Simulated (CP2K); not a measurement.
# Si2H4F2 (SMILES F[SiH2][SiH2]F) at GFN2-xTB

What is the vertical electron affinity of Si2H4F2 at GFN2-xTB? 

Program for the calculation: CP2K 2026.2.

5 further runs of the same task are left out: 2 that didn't finish, 3 set aside as unsound or not needed.

### Step 1. Starting point

Si2H4F2 has 8 atoms, charge 0, and is taken as a singlet. SMILES: `F[SiH2][SiH2]F`. Geometry: relaxed at PBE0-D4/def2-TZVP. This is one conformer, not always the lowest.

Bond lengths: F1–Si2 1.605 Å, Si2–Si3 2.350 Å, Si3–F4 1.605 Å, Si2–H5 1.485 Å, Si2–H6 1.487 Å, Si3–H7 1.487 Å, Si3–H8 1.485 Å. Some angles: F1–Si2–Si3 110.4°, Si2–Si3–F4 110.4°, F1–Si2–H5 108.0°, F1–Si2–H6 108.1°, Si3–Si2–H5 111.7°, Si3–Si2–H6 109.2°, Si2–Si3–H7 109.2°, Si2–Si3–H8 111.7°, F4–Si3–H7 108.1°, F4–Si3–H8 108.0°.

### Step 2. A single-point energy at GFN2-xTB

Contents of molecule.inp:

```
&GLOBAL
    PROJECT molecule
    RUN_TYPE ENERGY
    PRINT_LEVEL MEDIUM
&END GLOBAL

&FORCE_EVAL
    METHOD QS
    &DFT
        CHARGE 0
        MULTIPLICITY 1
        &QS
            METHOD XTB
            EPS_DEFAULT 1.0E-10
            &XTB
                GFN_TYPE TBLITE
                &TBLITE
                    METHOD GFN2
                &END TBLITE
                CHECK_ATOMIC_CHARGES F
            &END XTB
        &END QS
        &POISSON
            PERIODIC NONE
            POISSON_SOLVER ANALYTIC
        &END POISSON
        &SCF
            SCF_GUESS ATOMIC
            EPS_SCF 1.0E-06
            MAX_SCF 150
            ADDED_MOS 2
            &DIAGONALIZATION
                ALGORITHM STANDARD
            &END DIAGONALIZATION
            &MIXING
                METHOD DIRECT_P_MIXING
                ALPHA 0.4
            &END MIXING
            &SMEAR ON
                METHOD FERMI_DIRAC
                ELECTRONIC_TEMPERATURE [K] 300
            &END SMEAR
        &END SCF
        &PRINT
            &MOMENTS
                PERIODIC F
                REFERENCE COM
                MAX_MOMENT 1
            &END MOMENTS
            &MO ON
                ENERGIES T
                OCCUPATION_NUMBERS T
                NDIGITS 6
                &EACH
                    QS_SCF 0
                &END EACH
                ADD_LAST NUMERIC
            &END MO
            &HIRSHFELD OFF
            &END HIRSHFELD
        &END PRINT
    &END DFT
    &SUBSYS
        &CELL
            ABC [angstrom] 11.7 11.9 10.8
            PERIODIC NONE
        &END CELL
        &COORD
            F     -1.934800     1.205800    -0.274500
            Si    -0.357800     1.128100     0.012400
            Si     0.358600    -1.109600     0.044100
            F      0.281000    -1.742000    -1.428800
            H      0.340100     1.914200    -1.037000
            H     -0.099800     1.743700     1.341600
            H      1.774800    -1.164000     0.495400
            H     -0.477100    -1.941900     0.946800
        &END COORD
        &TOPOLOGY
            &CENTER_COORDINATES
            &END CENTER_COORDINATES
        &END TOPOLOGY
    &END SUBSYS
&END FORCE_EVAL
```

On the command line:

```bash
OMP_NUM_THREADS=1 cp2k.psmp -i molecule.inp > molecule.out 2>&1
```

Standard output, cut to the lines that bear on the results:

```text
CP2K| version string:                                       CP2K version 2026.2
[...]
 GLOBAL| Method name                                                        CP2K
[...]
 GLOBAL| Run type                                                         ENERGY
[...]
                             - Atoms:                                          8
[...]
                             - Spherical basis functions:                     30
[...]
 Number of electrons:                                                         26
[...]
  *** SCF run converged in    15 steps ***
[...]
  Fermi energy:                                                -0.24594765515490
[...]
 TB_DIPOLE| Moment [Debye]          1.32364883       0.44387405       1.40824349
 TB_DIPOLE| Derivative [a.u.]       0.00000000       0.00000000       0.00000000
[...]
 ENERGY| Total FORCE_EVAL ( QS ) energy [hartree]            -15.083354454142686
[...]
```

It took 0.24 s on 1 thread of Arm Neoverse V2, shared host.

### Step 3. The doublet anion, same level

Contents of qs.inp:

```
&GLOBAL
   PROJECT qs
   RUN_TYPE ENERGY
   PRINT_LEVEL MEDIUM
&END GLOBAL

&FORCE_EVAL
   METHOD QS
   &DFT
      CHARGE -1
      MULTIPLICITY 2
      UNRESTRICTED_KOHN_SHAM T
      ! Quickstep
      &QS
         METHOD XTB
         EPS_DEFAULT 1.0E-10
         &XTB
            GFN_TYPE TBLITE
            &TBLITE
               METHOD GFN2
            &END TBLITE
            CHECK_ATOMIC_CHARGES F
         &END XTB
      &END QS
      &POISSON
         PERIODIC NONE
         POISSON_SOLVER ANALYTIC
      &END POISSON
      ! self-consistent field
      &SCF
         SCF_GUESS ATOMIC
         EPS_SCF 1.0E-06
         MAX_SCF 150
         ADDED_MOS 8
         &DIAGONALIZATION
            ALGORITHM STANDARD
         &END DIAGONALIZATION
         &MIXING
            METHOD DIRECT_P_MIXING
            ALPHA 0.4
         &END MIXING
      &END SCF
      ! extra output
      &PRINT
         &MOMENTS
            PERIODIC F
            REFERENCE COM
            MAX_MOMENT 1
         &END MOMENTS
         &MO ON
            ENERGIES T
            OCCUPATION_NUMBERS T
            NDIGITS 6
            &EACH
               QS_SCF 0
            &END EACH
            ADD_LAST NUMERIC
         &END MO
         &HIRSHFELD OFF
         &END HIRSHFELD
      &END PRINT
   &END DFT
   &SUBSYS
      &CELL
         ABC [angstrom] 11.7 11.9 10.8
         PERIODIC NONE
      &END CELL
      &COORD
         F     -1.934800     1.205800    -0.274500
         Si    -0.357800     1.128100     0.012400
         Si     0.358600    -1.109600     0.044100
         F      0.281000    -1.742000    -1.428800
         H      0.340100     1.914200    -1.037000
         H     -0.099800     1.743700     1.341600
         H      1.774800    -1.164000     0.495400
         H     -0.477100    -1.941900     0.946800
      &END COORD
      &TOPOLOGY
         &CENTER_COORDINATES
         &END CENTER_COORDINATES
      &END TOPOLOGY
   &END SUBSYS
&END FORCE_EVAL
```

On the command line:

```bash
OMP_NUM_THREADS=1 cp2k.psmp -i qs.inp > qs.out 2>&1
```

Standard output, cut to the lines that bear on the results:

```text
CP2K| version string:                                       CP2K version 2026.2
[...]
 GLOBAL| Method name                                                        CP2K
[...]
 GLOBAL| Run type                                                         ENERGY
[...]
                             - Atoms:                                          8
[...]
                             - Spherical basis functions:                     30
[...]
 Number of electrons:                                                         14
[...]
  *** SCF run converged in    19 steps ***
[...]
  Fermi energy:                                                 0.02587345148555
[...]
 TB_DIPOLE| Moment [Debye]         -0.20127320      -0.06740299      -0.21332243
 TB_DIPOLE| Derivative [a.u.]       0.00000000       0.00000000       0.00000000
[...]
 ENERGY| Total FORCE_EVAL ( QS ) energy [hartree]            -15.178491439467614
[...]
```

Wall time 0.26 s (1 thread of Arm Neoverse V2, shared host).

### Step 4. Results

Level: GFN2-xTB.

| quantity | value |
| --- | --- |
| singlet Si2H4F2: total energy | -15.08335 Eh |
| singlet Si2H4F2: dipole moment (from atomic charges alone) | 1.98 D |
| singlet Si2H4F2: HOMO energy | -10.33 eV |
| singlet Si2H4F2: LUMO energy | -5.79 eV |
| singlet Si2H4F2: HOMO–LUMO gap | 4.54 eV |
| doublet anion: total energy | -15.17849 Eh |
| doublet anion: HOMO energy (highest over α and β) | 0.60 eV |
| doublet anion: LUMO energy (lowest over α and β) | 0.81 eV |
| vertical electron affinity (to the doublet anion) | 2.589 eV |

What this shows: A minimal valence basis can't be trusted even for the sign of an electron affinity. xTB total energies overstate such differences by several eV unless an empirical shift is taken off; none is applied here. The dipole (singlet Si2H4F2) comes from point charges on the atoms alone, without atomic dipoles, so it is partial. The HOMO (doublet anion) lies at positive energy, 0.60 eV: the electron is unbound at this level or held by a compact basis; values depend on the basis.
